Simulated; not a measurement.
# Hf2Te3: the cost of one run

Method: DFT PBE, scalar-relativistic, plane waves, PAW.

**1. The starting structure**

It takes space group R-3 (No. 148, trigonal). Conventional cell: a = 7.006 Å, b = 7.006 Å, c = 19.792 Å, α = 90.00°, β = 90.00°, γ = 120.00°. Around Hf (site symmetry -3) lie 6 Te at 2.88 Å. Hf (site symmetry 3) has 6 Te at 2.90 to 2.94 Å and 1 Hf at 3.18 Å as nearest neighbours. Hf (site symmetry -3) is surrounded by 6 Te at 2.89 Å and 2 Hf at 3.18 Å. Te (site symmetry 1) has 4 Hf at 2.88 to 2.94 Å as nearest neighbours.

As a file:

```
Hf Te
1.0
     3.50283    2.02236    6.59720
    -3.50283    2.02236    6.59720
     0.00000   -4.04472    6.59720
Hf Te
4 6
Direct
  0.50000 0.50000 0.50000
  0.16046 0.16046 0.16046
  0.83954 0.83954 0.83954
  0.00000 0.00000 0.00000
  0.26489 0.57408 0.92228
  0.57408 0.92228 0.26489
  0.92228 0.26489 0.57408
  0.07772 0.73511 0.42592
  0.42592 0.07772 0.73511
  0.73511 0.42592 0.07772
```

The start is a polymorph listed in a database, not an invented cell.

**2. Probe: one point on a coarse mesh**

input.yaml reads:

```yaml
crystal:
  lattice:
    - [3.50282684, 2.02235802, 6.59719992]
    - [-3.50282684, 2.02235802, 6.59719992]
    - [0.0, -4.04471604, 6.59719992]
  atoms:
    - { symbol: Hf, position: [0.5, 0.5, 0.5] }
    - { symbol: Hf, position: [0.16046438, 0.16046438, 0.16046438] }
    - { symbol: Hf, position: [0.83953562, 0.83953562, 0.83953562] }
    - { symbol: Hf, position: [0.0, 0.0, 0.0] }
    - { symbol: Te, position: [0.26489082, 0.57408041, 0.92228073] }
    - { symbol: Te, position: [0.57408041, 0.92228073, 0.26489082] }
    - { symbol: Te, position: [0.92228073, 0.26489082, 0.57408041] }
    - { symbol: Te, position: [0.07771927, 0.73510918, 0.42591959] }
    - { symbol: Te, position: [0.42591959, 0.07771927, 0.73510918] }
    - { symbol: Te, position: [0.73510918, 0.42591959, 0.07771927] }
basis:
  ecutwfc: 420
kpoints:
  mp_grid: { grid: [3, 3, 3] }
hamiltonian:
  xc: pbe
scf:
  occupations: { method: gaussian, width: 0.1 }
  lower_state_search: "off"
output:
  forces: true
  stress: true
  eigenvalues: true
```

Command:

```console
dft run input.yaml --threads 1 --pin off --max-ram 2560MiB --backend cpu --events-out ev --progress --plain --runs-dir out
```

What time and memory should one allow on 1 thread of Intel Xeon Platinum 8259CL at 2.50GHz (Skylake/Cascade Lake), shared host?

About 13 s, with a peak of 0.71 GiB.
